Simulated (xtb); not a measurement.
# GFN2-xTB (GBSA ch2cl2, surface grid extreme) run of C7H9N (2,5-Dimethylpyridine)

Wanted: a structure relaxation of C7H9N (2,5-Dimethylpyridine). 

Program for the calculation: xtb 6.7.1 later snapshot.

3 further runs of the same task are left out: 3 set aside as unsound or not needed.

### Step 1. Starting point

The species is C7H9N (17 atoms), meant as a singlet with charge 0. SMILES: `Cc1ccc(C)nc1`. The shape was relaxed beforehand at GFN2-xTB. The run starts from this shape.

Some bond lengths: C1–C2 1.496 Å, C2–C3 1.393 Å, C3–C4 1.381 Å, C4–C5 1.394 Å, C5–C6 1.497 Å, C5–N7 1.325 Å, C2–C8 1.389 Å, N7–C8 1.321 Å, C1–H9 1.090 Å, C1–H10 1.090 Å, C1–H11 1.087 Å, C3–H12 1.082 Å, C4–H13 1.080 Å, C6–H14 1.089 Å, C6–H15 1.086 Å, C6–H16 1.089 Å. Some angles: C1–C2–C3 121.3°, C1–C2–C8 122.1°, C3–C2–C8 116.7°, C2–C3–C4 119.6°, C3–C4–C5 119.0°, C4–C5–C6 121.4°, C4–C5–N7 121.6°, C6–C5–N7 117.0°, C5–N7–C8 119.0°, C2–C8–N7 124.1°.

### Step 2. A geometry optimisation at GFN2-xTB (GBSA ch2cl2, surface grid extreme)

Contents of xtb.inp:

```
$gbsa
   gbsagrid=extreme
$end
```

Contents of geom.xyz:

```xyz
17
2,5-Dimethylpyridine
C      1.63447800    -2.28725400     0.16141200
C      0.74251500    -1.08782800     0.09277200
C      1.13867500     0.07114200    -0.57040700
C      0.28709400     1.15738800    -0.61177000
C     -0.95488500     1.06612300     0.01502600
C     -1.91850000     2.21182400     0.00575100
N     -1.33544700    -0.03451600     0.64607800
C     -0.51503200    -1.06979200     0.68125500
H      1.85766900    -2.65135200    -0.84104000
H      2.57888600    -2.03055500     0.64030600
H      1.16300300    -3.08767600     0.72604500
H      2.10806600     0.11498600    -1.04833700
H      0.57283800     2.06645600    -1.12015400
H     -2.15763100     2.49876300    -1.01694700
H     -2.82969200     1.92296700     0.52068800
H     -1.48303700     3.07564000     0.50591800
H     -0.88899900    -1.93631300     1.21341400
```

Started as:

```bash
$ xtb geom.xyz -o --input xtb.inp --gbsa ch2cl2 --gfn 2 > geom.out 2> xtb.err
```

The program printed:

```text
* xtb version 6.7.1
   ID    Z sym.   atoms
    1    6 C      1-6, 8
    2    7 N      7
    3    1 H      9-17

           -------------------------------------------------
          |                Calculation Setup                |
           -------------------------------------------------

          program call               : xtb geom.xyz -o --input xtb.inp --gbsa ch2cl2 --gfn 2
          coordinate file            : geom.xyz
          omp threads                :                     1

           -------------------------------------------------
          |                 G F N 2 - x T B                 |
           -------------------------------------------------

      * Hamiltonian:
        H0-scaling (s, p, d)           1.850000    2.230000    2.230000
        zeta-weighting                 0.500000
      * Dispersion:
        s8                             2.700000
        a1                             0.520000
        a2                             5.000000
        s9                             5.000000
      * Repulsion:
        kExp                           1.500000    1.000000
        rExp                           1.000000
      * Coulomb:
        alpha                          2.000000
        third order                    shell-resolved
        anisotropic                    true
        a3                             3.000000
        a5                             4.000000
        cn-shift                       1.200000
        cn-exp                         4.000000
        max-rad                        5.000000

      * Solvation model:               GBSA
        Solvent                        ch2cl2
        Parameter file                 internal GFN2-xTB/GBSA
        Dielectric constant                8.9300E+00
        Reference state                gsolv [1 M gas/solution]
        Free energy shift                  4.4408E-03 Eh       2.7867E+00 kcal/mol
        Temperature                        2.9815E+02 K
        Density                            1.3300E+00 kg/L
        Solvent mass                       8.4930E+01 g/mol
        Interaction kernel             Still
        Born radius scaling (c1)           1.4917E+00
        Born radii integrator          GBOBC
        Born offset                        0.0000E+00 a0       0.0000E+00 AA
        H-bond correction              false
        Ion screening                  false
        Surface tension                    1.0000E-05 Eh       1.5569E+01 dyn/cm
        Grid points                              5810 per atom

          ...................................................
          :                      SETUP                      :
          :.................................................:
          :  # basis functions                  41          :
          :  # atomic orbitals                  41          :
          :  # shells                           25          :
          :  # electrons                        42          :
          :  max. iterations                   250          :
          :  Hamiltonian                  GFN2-xTB          :
          :  restarted?                      false          :
          :  GBSA solvation                   true          :
          :  PC potential                    false          :
          :  electronic temp.          300.0000000     K    :
          :  accuracy                    1.0000000          :
          :  -> integral cutoff          0.2500000E+02      :
          :  -> integral neglect         0.1000000E-07      :
          :  -> SCF convergence          0.1000000E-05 Eh   :
          :  -> wf. convergence          0.1000000E-03 e    :
          :  Broyden damping             0.4000000          :
          :  net charge                          0          :
          :  unpaired electrons                  0          :
          ...................................................

 iter      E             dE          RMSdq      gap      omega  full diag
   1    -22.8735026 -0.228735E+02  0.343E+00    3.81       0.0  T
   2    -22.8863626 -0.128600E-01  0.200E+00    3.54       1.0  T
   3    -22.8842848  0.207781E-02  0.710E-01    3.44       1.0  T
[... 7 lines of this table left out ...]
  11    -22.8884272 -0.129611E-08  0.169E-04    3.34     143.1  T

   *** convergence criteria satisfied after 11 iterations ***

         #    Occupation            Energy/Eh            Energy/eV
      -------------------------------------------------------------
         1        2.0000           -0.6589577             -17.9312
       ...           ...                  ...                  ...
        15        2.0000           -0.4656406             -12.6707
        16        2.0000           -0.4619746             -12.5710
        17        2.0000           -0.4539696             -12.3531
[... 8 lines of this table left out ...]
        26                          0.1128718               3.0714
       ...                                ...                  ...
        41                          0.6373551              17.3433
      -------------------------------------------------------------
                  HL-Gap            0.1227639 Eh            3.3406 eV
             Fermi-level           -0.3028873 Eh           -8.2420 eV

[... 12 lines left out ...]
         :: total energy             -22.505419140137 Eh    ::
[... 38 lines left out ...]
          :   energy convergence         0.5000000E-05 Eh   :
          :   grad. convergence          0.1000000E-02 Eh/α :
[... 26 lines left out ...]
 * total energy  :   -22.5054191 Eh     change       -0.5008260E-10 Eh
[... 16 lines left out ...]
 * total energy  :   -22.5054311 Eh     change       -0.1191026E-04 Eh
[... 16 lines left out ...]
 * total energy  :   -22.5054328 Eh     change       -0.1709659E-05 Eh
[... 4 lines left out ...]
   *** GEOMETRY OPTIMIZATION CONVERGED AFTER 3 ITERATIONS ***
[... 2 lines left out ...]
 total energy gain   :        -0.0000136 Eh       -0.0085 kcal/mol
[... 15 lines left out ...]
 final structure:
[... 39 lines left out ...]
          |                Final Singlepoint                |
[... 18 lines left out ...]
          :  -> SCF convergence          0.1000000E-05 Eh   :
          :  -> wf. convergence          0.1000000E-03 e    :
[... 10 lines left out ...]
   *** convergence criteria satisfied after 3 iterations ***
[... 28 lines left out ...]
         :: total energy             -22.505432760214 Eh    ::
[... 19 lines left out ...]
           -------------------------------------------------
          |                Property Printout                |
           -------------------------------------------------

    * Orbital Energies and Occupations

         #    Occupation            Energy/Eh            Energy/eV
      -------------------------------------------------------------
         1        2.0000           -0.6585871             -17.9211
       ...           ...                  ...                  ...
         9        2.0000           -0.5201639             -14.1544
        10        2.0000           -0.5124798             -13.9453
        11        2.0000           -0.4976446             -13.5416
[... 20 lines of this table left out ...]
        32                          0.2040997               5.5538
       ...                                ...                  ...
        41                          0.6343226              17.2608
      -------------------------------------------------------------
                  HL-Gap            0.1225071 Eh            3.3336 eV
             Fermi-level           -0.3032136 Eh           -8.2509 eV

     #   Z          covCN         q      C6AA      α(0)
     1   6          3.757    -0.111    22.670     6.789
     2   6          2.961     0.001    28.004     8.680
     3   6          2.933    -0.025    28.637     8.776
[... 13 lines of this table left out ...]
    17   1          0.925     0.029     2.598     2.520

 Mol. C6AA /au·bohr⁶  :       3012.093017
 Mol. C8AA /au·bohr⁸  :      70406.188253
 Mol. α(0) /au        :         86.186214

Wiberg/Mayer (AO) data.
largest (>0.10) Wiberg bond orders for each atom

 ---------------------------------------------------------------------------
     #   Z sym  total        # sym  WBO       # sym  WBO       # sym  WBO
 ---------------------------------------------------------------------------
     1   6      3.995 --     2      1.027    11      0.985    10      0.971
                             9      0.971
     2   6      3.989 --     8      1.409     3      1.393     1      1.027
                             5      0.107
     3   6      3.991 --     4      1.471     2      1.393    12      0.969
     4   6      3.991 --     3      1.471     5      1.379    13      0.969
                             8      0.112
     5   6      3.978 --     7      1.416     4      1.379     6      1.024
                             2      0.107
     6   6      3.995 --     5      1.024    15      0.985    14      0.970
                            16      0.969
     7   7      3.052 --     8      1.430     5      1.416
     8   6      3.983 --     7      1.430     2      1.409    17      0.962
                             4      0.112
     9   1      0.997 --     1      0.971
    10   1      0.997 --     1      0.971
    11   1      0.998 --     1      0.985
[... 5 lines of this table left out ...]
    17   1      0.999 --     8      0.962
 ---------------------------------------------------------------------------

Topologies differ in total number of bonds
Writing topology from bond orders to xtbtopo.mol

molecular dipole:
                 x           y           z       tot (Debye)
 q only:        0.431       0.091      -0.240
   full:        0.786       0.101      -0.412       2.269
molecular quadrupole (traceless):
                xx          xy          yy          xz          yz          zz
 q only:       -0.825      -3.562       3.454       0.559      -0.816      -2.629
  q+dip:       -1.558      -3.132       4.836       0.030      -2.170      -3.278
   full:       -2.384      -3.090       4.495       1.493      -1.112      -2.111

           -------------------------------------------------
          |                Geometry Summary                 |
           -------------------------------------------------

      molecular mass/u    :      107.1533213
   center of mass at/Å    :       -0.1196322       0.0015612       0.0556389
  moments of inertia/u·Å² :        0.9042562E+02   0.3374285E+03   0.4215941E+03
rotational constants/cm⁻¹ :        0.1864254E+00   0.4995912E-01   0.3998545E-01

 * 15 selected distances

     #   Z          #   Z                                           value/Å
     2   6          3   6                                         1.3938046
     3   6          4   6                                         1.3810455
     4   6          5   6                                         1.3947655 (max)
     5   6          7   7                                         1.3269956
     2   6          8   6                                         1.3886232
     7   7          8   6                                         1.3237187
     1   6          9   1                                         1.0896880
     1   6         10   1                                         1.0896054
     1   6         11   1                                         1.0871409
     3   6         12   1                                         1.0816336
     4   6         13   1                                         1.0800382 (min)
     6   6         14   1                                         1.0889132
     6   6         15   1                                         1.0862615
     6   6         16   1                                         1.0891872
     8   6         17   1                                         1.0840350

 * 3 distinct bonds (by element types)

   Z      Z             #   av. dist./Å        max./Å        min./Å
   1 H    6 C           9     1.0862781     1.0896880     1.0800382
   6 C    6 C           4     1.3895597     1.3947655     1.3810455
   6 C    7 N           2     1.3253572     1.3269956     1.3237187

optimized geometry written to: xtbopt.xyz

           -------------------------------------------------
          | TOTAL ENERGY              -22.505432760214 Eh   |
          | GRADIENT NORM               0.000567734209 Eh/α |
          | HOMO-LUMO GAP               3.333586527271 eV   |
           -------------------------------------------------

------------------------------------------------------------------------
------------------------------------------------------------------------
 total:
 * wall-time:     0 d,  0 h,  0 min,  0.047 sec
 *  cpu-time:     0 d,  0 h,  0 min,  0.047 sec
 * ratio c/w:     1.000 speedup
 SCF:
 * wall-time:     0 d,  0 h,  0 min,  0.010 sec
 *  cpu-time:     0 d,  0 h,  0 min,  0.010 sec
 * ratio c/w:     1.000 speedup
 ANC optimizer:
 * wall-time:     0 d,  0 h,  0 min,  0.031 sec
 *  cpu-time:     0 d,  0 h,  0 min,  0.031 sec
 * ratio c/w:     1.000 speedup
```

Standard error:

```text
normal termination of xtb
```

It also wrote xtbopt.xyz:

```text
17
 energy: -22.505432760214 gnorm: 0.000567734209 xtb: 6.7.1
C            1.63611983732105       -2.28925257560949        0.16110958053648
C            0.74413671494914       -1.08979207835107        0.09301480320096
C            1.13848638801193        0.07115062802056       -0.56985111134937
C            0.28598334065497        1.15690829939284       -0.61053532182856
C           -0.95692682489057        1.06682218790724        0.01590644708934
C           -1.91955181158974        2.21394530657484        0.00504723865565
N           -1.33729825201195       -0.03623659965025        0.64796335163097
C           -0.51342233446080       -1.07176759055675        0.68165243218142
H            1.85870156969543       -2.65169260526700       -0.84214225483351
H            2.58038272974567       -2.03132324307229        0.63973238368449
H            1.16488540199680       -3.09006231232963        0.72548265298774
H            2.10750953747930        0.11678929688562       -1.04822562062591
H            0.57110281109354        2.06637864474174       -1.11852432390523
H           -2.15692950494587        2.49894376145502       -1.01874937855490
H           -2.83285640534864        1.92976759020960        0.51990788693767
H           -1.48161369433807        3.07750598461239        0.50384758956064
H           -0.88870850336220       -1.93808169496336        1.21437364463212
```

Wall time 0.058 s (1 thread of Arm Neoverse V2, shared host).

Steps, from the record of the run:

```csv
step,energy from the first frame kept (eV)
0,0.0000
1,-0.0003
2,-0.0004
```

After the run. Some bond lengths: C1–C2 1.496 Å, C2–C3 1.394 Å, C3–C4 1.381 Å, C4–C5 1.395 Å, C5–C6 1.498 Å, C5–N7 1.327 Å, C2–C8 1.389 Å, N7–C8 1.324 Å, C1–H9 1.090 Å, C1–H10 1.090 Å, C1–H11 1.087 Å, C3–H12 1.082 Å, C4–H13 1.080 Å, C6–H14 1.089 Å, C6–H15 1.086 Å, C6–H16 1.089 Å. Some angles: C1–C2–C3 121.4°, C1–C2–C8 122.1°, C3–C2–C8 116.6°, C2–C3–C4 119.6°, C3–C4–C5 119.1°, C4–C5–C6 121.3°, C4–C5–N7 121.5°, C6–C5–N7 117.1°, C5–N7–C8 118.9°, C2–C8–N7 124.3°.

### Step 3. Results

Level: GFN2-xTB (GBSA ch2cl2, surface grid extreme).

| quantity | value |
| --- | --- |
| total energy at the end | -22.50543 Eh |
| dipole moment | 2.27 D |
| HOMO energy | -9.92 eV |
| LUMO energy | -6.58 eV |
| HOMO–LUMO gap | 3.33 eV |
| dispersion energy | -32.08 kJ/mol |
| solvent term in the energy | -29.8 kJ/mol |
| mean polarisability (D4 model) | 86.2 bohr³ |

At the final geometry: Some bond lengths: C1–C2 1.496 Å, C2–C3 1.394 Å, C3–C4 1.381 Å, C4–C5 1.395 Å, C5–C6 1.498 Å, C5–N7 1.327 Å, C2–C8 1.389 Å, N7–C8 1.324 Å, C1–H9 1.090 Å, C1–H10 1.090 Å, C1–H11 1.087 Å, C3–H12 1.082 Å, C4–H13 1.080 Å, C6–H14 1.089 Å, C6–H15 1.086 Å, C6–H16 1.089 Å. Some angles: C1–C2–C3 121.4°, C1–C2–C8 122.1°, C3–C2–C8 116.6°, C2–C3–C4 119.6°, C3–C4–C5 119.1°, C4–C5–C6 121.3°, C4–C5–N7 121.5°, C6–C5–N7 117.1°, C5–N7–C8 118.9°, C2–C8–N7 124.3°. The optimisation took 3 steps and changed the energy by -0.000 eV. Mulliken charges run from -0.26 on N7 to +0.10 on C5.
